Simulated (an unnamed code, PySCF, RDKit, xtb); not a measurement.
# C4H12N2Si: ranking a sample of isomers, part 3 of 3

A sample of isomers of C4H12N2Si is drawn. Aim: find which of them has the lowest free energy at 298.15 K, then its properties. The sample is small against all isomers, and the most stable one of this formula need not be in it.

xtb, the unnamed code and PySCF; isolated molecules. Earlier steps stand in the parts before.

## 14. Electronic excitations (TD-PBE0/def2-SVPD)

An in-house driver calls PySCF's response routines at TD-PBE0/def2-SVPD; it has no typed input.

Standard output:

```text
coarse grid: 15536 points
cycle   1  E = -557.8177629655  dE =  4.343e-01  |g| = 5.516e-01  |ddm| = 6.631e+00
cycle   2  E = -557.7699906027  dE =  4.777e-02  |g| = 7.191e-01  |ddm| = 1.911e+00
cycle   3  E = -557.8899775947  dE = -1.200e-01  |g| = 7.663e-02  |ddm| = 1.026e+00
cycle   4  E = -557.8911965102  dE = -1.219e-03  |g| = 3.109e-02  |ddm| = 1.624e-01
cycle   5  E = -557.8914166186  dE = -2.201e-04  |g| = 1.014e-02  |ddm| = 5.874e-02
cycle   6  E = -557.8914411859  dE = -2.457e-05  |g| = 3.095e-03  |ddm| = 1.968e-02
cycle   7  E = -557.8914436587  dE = -2.473e-06  |g| = 3.967e-04  |ddm| = 6.355e-03
final grid: 143208 points
cycle   8  E = -557.9570873279  dE = -4.478e-05  |g| = 8.718e-03  |ddm| = 1.968e-01
cycle   9  E = -557.9570740369  dE =  1.329e-05  |g| = 1.160e-02  |ddm| = 3.219e-02
cycle  10  E = -557.9571060873  dE = -3.205e-05  |g| = 1.147e-03  |ddm| = 1.651e-02
cycle  11  E = -557.9571064052  dE = -3.179e-07  |g| = 2.894e-04  |ddm| = 2.049e-03
cycle  12  E = -557.9571064224  dE = -1.720e-08  |g| = 1.398e-04  |ddm| = 7.377e-04
cycle  13  E = -557.9571064271  dE = -4.740e-09  |g| = 3.031e-05  |ddm| = 2.832e-04
cycle  14  E = -557.9571064274  dE = -2.456e-10  |g| = 5.636e-06  |ddm| = 8.183e-05
converged SCF energy = -557.9571064274

Static polarisability (au): isotropic 94.048, principal 80.409 96.783 104.953

Singlet excitations
state   eV       nm        f      main configurations
  1   5.5834    222.1   0.04619   H->L 0.96
  2   6.0754    204.1   0.01449   H->L+1 0.85, H->L+2 0.09
  3   6.2878    197.2   0.00809   H-1->L 0.72, H-1->L+1 0.09
  4   6.4938    190.9   0.01574   H->L+2 0.74, H-1->L 0.10, H->L+1 0.09
  5   6.7202    184.5   0.02087   H-1->L+1 0.74
  6   6.9681    177.9   0.00360   H->L+4 0.87
  7   7.0529    175.8   0.01223   H->L+3 0.85
  8   7.1559    173.3   0.01631   H-1->L+2 0.57, H-2->L 0.27

Triplet excitations (Tamm-Dancoff, eV): 4.2792 5.4180 5.8877
```

The roots found:

| excited state | energy (eV) | strength |
| --- | --- | --- |
| 1 | 5.583 | 0.0462 |
| 2 | 6.075 | 0.0145 |
| 3 | 6.288 | 0.0081 |
| 4 | 6.494 | 0.0157 |
| 5 | 6.720 | 0.0209 |
| 6 | 6.968 | 0.0036 |
| 7 | 7.053 | 0.0122 |
| 8 | 7.156 | 0.0163 |

## 15. NMR shieldings (GIAO PBE0/pcSseg-1)

An in-house driver calls PySCF's response routines at GIAO PBE0/pcSseg-1; it has no typed input.

Standard output:

```text
coarse grid: 15536 points
cycle   1  E = -558.0647852230  dE =  4.956e-01  |g| = 5.747e-01  |ddm| = 3.754e+00
cycle   2  E = -558.0234220181  dE =  4.136e-02  |g| = 7.270e-01  |ddm| = 1.136e+00
cycle   3  E = -558.1402365856  dE = -1.168e-01  |g| = 7.396e-02  |ddm| = 7.055e-01
cycle   4  E = -558.1412992515  dE = -1.063e-03  |g| = 2.972e-02  |ddm| = 8.512e-02
cycle   5  E = -558.1414912841  dE = -1.920e-04  |g| = 9.960e-03  |ddm| = 2.859e-02
cycle   6  E = -558.1415132655  dE = -2.198e-05  |g| = 3.510e-03  |ddm| = 1.031e-02
cycle   7  E = -558.1415162638  dE = -2.998e-06  |g| = 4.092e-04  |ddm| = 3.224e-03
final grid: 143208 points
cycle   8  E = -558.1775940832  dE = -3.456e-05  |g| = 9.154e-03  |ddm| = 2.953e-02
cycle   9  E = -558.1775813444  dE =  1.274e-05  |g| = 1.194e-02  |ddm| = 1.841e-02
cycle  10  E = -558.1776137975  dE = -3.245e-05  |g| = 1.183e-03  |ddm| = 1.062e-02
cycle  11  E = -558.1776141167  dE = -3.192e-07  |g| = 3.139e-04  |ddm| = 1.114e-03
cycle  12  E = -558.1776141374  dE = -2.064e-08  |g| = 1.318e-04  |ddm| = 3.012e-04
cycle  13  E = -558.1776141414  dE = -4.045e-09  |g| = 2.782e-05  |ddm| = 1.255e-04
cycle  14  E = -558.1776141416  dE = -1.842e-10  |g| = 5.812e-06  |ddm| = 3.320e-05
converged SCF energy = -558.1776141416

GIAO shielding tensors (ppm)
atom      isotropic    diamagn.    paramagn.     s11        s22        s33       span
  0 C       65.568     255.684    -190.116    -43.060     82.210    157.554    200.614
  1 C       26.772     257.802    -231.031   -101.006     42.731    138.590    239.596
  2 C      130.587     242.308    -111.721    113.345    133.754    144.662     31.317
  3 C      157.757     246.528     -88.771    137.655    152.426    183.190     45.535
  4 N      205.437     324.934    -119.497    163.423    209.612    243.275     79.851
  5 N      244.465     319.616     -75.151    204.122    257.503    271.770     67.648
  6 Si     393.483     879.950    -486.466    350.736    380.951    448.763     98.027
  7 H       25.874      32.593      -6.718     22.045     25.694     29.885      7.840
  8 H       26.125      29.345      -3.220     23.445     25.200     29.730      6.285
  9 H       25.389      32.656      -7.267     22.001     25.735     28.431      6.430
 10 H       27.731      34.014      -6.283     24.460     28.587     30.147      5.686
 11 H       30.342      30.184       0.158     27.224     28.629     35.174      7.950
 12 H       30.092      29.122       0.969     25.925     27.655     36.696     10.771
 13 H       29.828      29.438       0.390     26.017     27.768     35.699      9.682
 14 H       30.999      34.997      -3.998     23.963     29.993     39.042     15.080
 15 H       26.348      29.105      -2.757     22.690     24.715     31.638      8.948
 16 H       26.333      28.554      -2.221     22.532     24.505     31.962      9.430
 17 H       30.939      33.121      -2.182     23.665     28.445     40.708     17.043
 18 H       30.924      30.032       0.893     24.450     26.049     42.274     17.824
```

Isotropic shieldings (absolute, not shifts):

| atoms | shielding (ppm) |
| --- | --- |
| C1 | 65.6 |
| C2 | 26.8 |
| C3 | 130.6 |
| C4 | 157.8 |
| N5 | 205.4 |
| N6 | 244.5 |
| Si7 | 393.5 |
| H8 | 25.87 |
| H9 | 26.13 |
| H10 | 25.39 |
| H11 | 27.73 |
| H12 | 30.34 |
| H13 | 30.09 |
| H14 | 29.83 |
| H15 | 31.00 |
| H16 | 26.35 |
| H17 | 26.33 |
| H18 | 30.94 |
| H19 | 30.92 |

## 16. The cation at the same geometry (PBE0/def2-SVPD)

Contents of input.yaml:

```yaml
crystal:
  periodic: [false, false, false]
  atoms:
    - {symbol: C, position_ang: [2.193845, -0.794253, -0.390448]}
    - {symbol: C, position_ang: [1.438936, 0.037734, 0.330583]}
    - {symbol: C, position_ang: [0.140359, 0.660700, -0.132357]}
    - {symbol: C, position_ang: [0.213773, 2.190352, -0.104141]}
    - {symbol: "N", position_ang: [-0.983010, 0.172770, 0.664029]}
    - {symbol: N, position_ang: [-1.149441, -2.329790, -0.599483]}
    - {symbol: Si, position_ang: [-2.058210, -1.102689, 0.208982]}
    - {symbol: H, position_ang: [1.906852, -1.079557, -1.408034]}
    - {symbol: H, position_ang: [3.118167, -1.224580, 0.005458]}
    - {symbol: H, position_ang: [1.742060, 0.298033, 1.354543]}
    - {symbol: H, position_ang: [-0.030446, 0.334782, -1.171741]}
    - {symbol: H, position_ang: [0.388919, 2.550967, 0.924412]}
    - {symbol: H, position_ang: [1.036463, 2.562986, -0.734023]}
    - {symbol: H, position_ang: [-0.734076, 2.623584, -0.458213]}
    - {symbol: H, position_ang: [-1.009509, 0.530679, 1.613739]}
    - {symbol: H, position_ang: [-3.116514, -0.743310, -0.786638]}
    - {symbol: H, position_ang: [-2.749722, -1.453979, 1.491234]}
    - {symbol: H, position_ang: [-0.323299, -2.744161, -0.180054]}
    - {symbol: H, position_ang: [-1.568572, -2.928615, -1.302520]}
basis:
  gaussian:
    orbitals: def2-SVPD
total_charge: 1
magnetization:
  spin_polarized: true
  initial_magnetization: 1
hamiltonian:
  xc: pbe0
```

Command:

```
dft run input.yaml --threads 4 --pin off --max-ram 7830MiB --events-out events.jsonl --progress --plain --runs-dir runs
```

Standard output (excerpt; [...] marks lines left out):

```text
Warning: RAYON_NUM_THREADS=4 ignored (pool sized by the plan → 4); use --threads N
[... 2 set-up lines as earlier in the session ...]
[...]
2039 factors; their error is unknown
[...]
mean field -15174.36734891 eV, -557.6477145169 hartree, gradient 1.5e-5 eV, S^2 0.757551; 5 other end points of the search recorded, 0 dependent functions left out
reference -15174.36739067 eV, -557.6477160515 hartree; 32, 31 occupied and 208, 209 virtual orbitals, 2039 factors
Total energy: -15174.36739067 eV, -557.6477160515 hartree
```

It took 23 s on 4 threads of Arm Neoverse V1, shared host; peak memory 1.1 GiB.

Difference from the parent: 8.42 eV.

## 17. The anion at the same geometry (PBE0/def2-SVPD)

Changes to input.yaml since step 16:

```diff
@@ -7,4 +7,4 @@
     - {symbol: C, position_ang: [0.213773, 2.190352, -0.104141]}
-    - {symbol: "N", position_ang: [-0.983010, 0.172770, 0.664029]}
-    - {symbol: N, position_ang: [-1.149441, -2.329790, -0.599483]}
+    - {symbol: N, position_ang: [-0.983010, 0.172770, 0.664029]}
+    - {symbol: "N", position_ang: [-1.149441, -2.329790, -0.599483]}
     - {symbol: Si, position_ang: [-2.058210, -1.102689, 0.208982]}
@@ -25,3 +25,2 @@
     orbitals: def2-SVPD
-total_charge: 1
 magnetization:
@@ -29,3 +28,6 @@
   initial_magnetization: 1
+scf:
+  lower_state_search: off
 hamiltonian:
   xc: pbe0
+total_charge: -1
```

Command:

```
dft run input.yaml --threads 4 --pin off --max-ram 7830MiB --events-out events.jsonl --progress --plain --runs-dir runs
```

Standard output (excerpt; [...] marks lines left out):

```text
Warning: RAYON_NUM_THREADS=4 ignored (pool sized by the plan → 4); use --threads N
[... 2 set-up lines as earlier in the session ...]
[...]
2039 factors; their error is unknown
[...]
mean field -15181.25249930 eV, -557.9007391269 hartree, gradient 4.9e-6 eV, S^2 0.751509; 0 other end points of the search recorded, 0 dependent functions left out
reference -15181.25255632 eV, -557.9007412220 hartree; 33, 32 occupied and 207, 208 virtual orbitals, 2039 factors
Total energy: -15181.25255632 eV, -557.9007412220 hartree
Checks for a lower state left out: stability, starts, cluster_reference, orbital_swaps, neighbouring_geometries, increment
```

Wall time 12 s (4 threads of Arm Neoverse V1, shared host); peak memory 0.98 GiB.

Parent less the species with the added electron: -1.53 eV. The extra electron isn't bound at this geometry, so the number measures the basis, not the molecule.

## 18. The triplet at the same geometry (PBE0/def2-SVPD)

Changes to input.yaml since step 17:

```diff
@@ -1 +1,3 @@
+basis:
+  gaussian: {orbitals: def2-SVPD}
 crystal:
@@ -22,12 +24,3 @@
     - {symbol: H, position_ang: [-1.568572, -2.928615, -1.302520]}
-basis:
-  gaussian:
-    orbitals: def2-SVPD
-magnetization:
-  spin_polarized: true
-  initial_magnetization: 1
-scf:
-  lower_state_search: off
-hamiltonian:
-  xc: pbe0
-total_charge: -1
+magnetization: {spin_polarized: true, initial_magnetization: 2}
+hamiltonian: {xc: {name: PBE0}}
```

Command:

```
dft run input.yaml --threads 4 --pin off --max-ram 7830MiB --events-out events.jsonl --progress --plain --runs-dir runs
```

Standard output (excerpt; [...] marks lines left out):

```text
Warning: RAYON_NUM_THREADS=4 ignored (pool sized by the plan → 4); use --threads N
[... 2 set-up lines as earlier in the session ...]
[...]
2039 factors; their error is unknown
[...]
mean field -15178.55384225 eV, -557.8015653093 hartree, gradient 7.3e-5 eV, S^2 2.008486; 0 other end points of the search recorded, 0 dependent functions left out
reference -15178.55388638 eV, -557.8015669313 hartree; 33, 31 occupied and 207, 209 virtual orbitals, 2039 factors
Total energy: -15178.55388638 eV, -557.8015669313 hartree
```

Wall time 12 s (4 threads of Arm Neoverse V1, shared host); peak memory 1.1 GiB.

It lies 4.23 eV above the singlet.

## 19. Results

The summary covers parts 1 to 3.

```
                                           quantity                                                                     value
                             lowest structure found                                              C=C[C@H](C)N[SiH2]N, singlet
                                      next finalist                         N[SiH2]NC1CCC1, singlet, 5.1 kcal/mol higher in G
          share at equilibrium, among the finalists                                                                   100.0 %
                                             funnel  50 starts, 47 minima at GFN2-xTB, 16 screening runs, 6 relaxed, 5 ranked
                     dipole moment (PBE0/def2-SVPD)                                                                    0.92 D
                       HOMO energy (PBE0/def2-SVPD)                                                                  -6.65 eV
                       LUMO energy (PBE0/def2-SVPD)                                                                   0.11 eV
                     HOMO–LUMO gap (PBE0/def2-SVPD)                                                                   6.75 eV
              lowest excitation (TD-PBE0/def2-SVPD)                                                       5.58 eV (f = 0.046)
lowest triplet excitation, same level, Tamm-Dancoff                                                                   4.28 eV
                         vertical ionisation energy                                                                   8.42 eV
                         vertical electron affinity                        -1.53 eV (unbound: the value depends on the basis)
                      vertical triplet less singlet                                                                  +4.23 eV
```

What this shows: The search ends on `C=C[C@H](C)N[SiH2]N`. Among the finalists first place is clear (5.1 kcal/mol); structures outside the list aren't covered. GFN2-xTB favours the singlet CCN1CCN[SiH2]1 (c902b, not a finalist); HF/STO-3G, r2SCAN-D4/def2-SVP, B3LYP-D3(BJ)/def2-SVP, HF/def2-SVP and MP2/def2-SVP favour the singlet CCN1CCN[SiH2]1. 10 minima inside the window were never screened. The search is not exhaustive (a finite list of starts, one conformer a finalist), so a lower isomer can't be ruled out. Only 14 drawn patterns were tried, so whole families of isomers are missing, and the result ranks this sample alone.
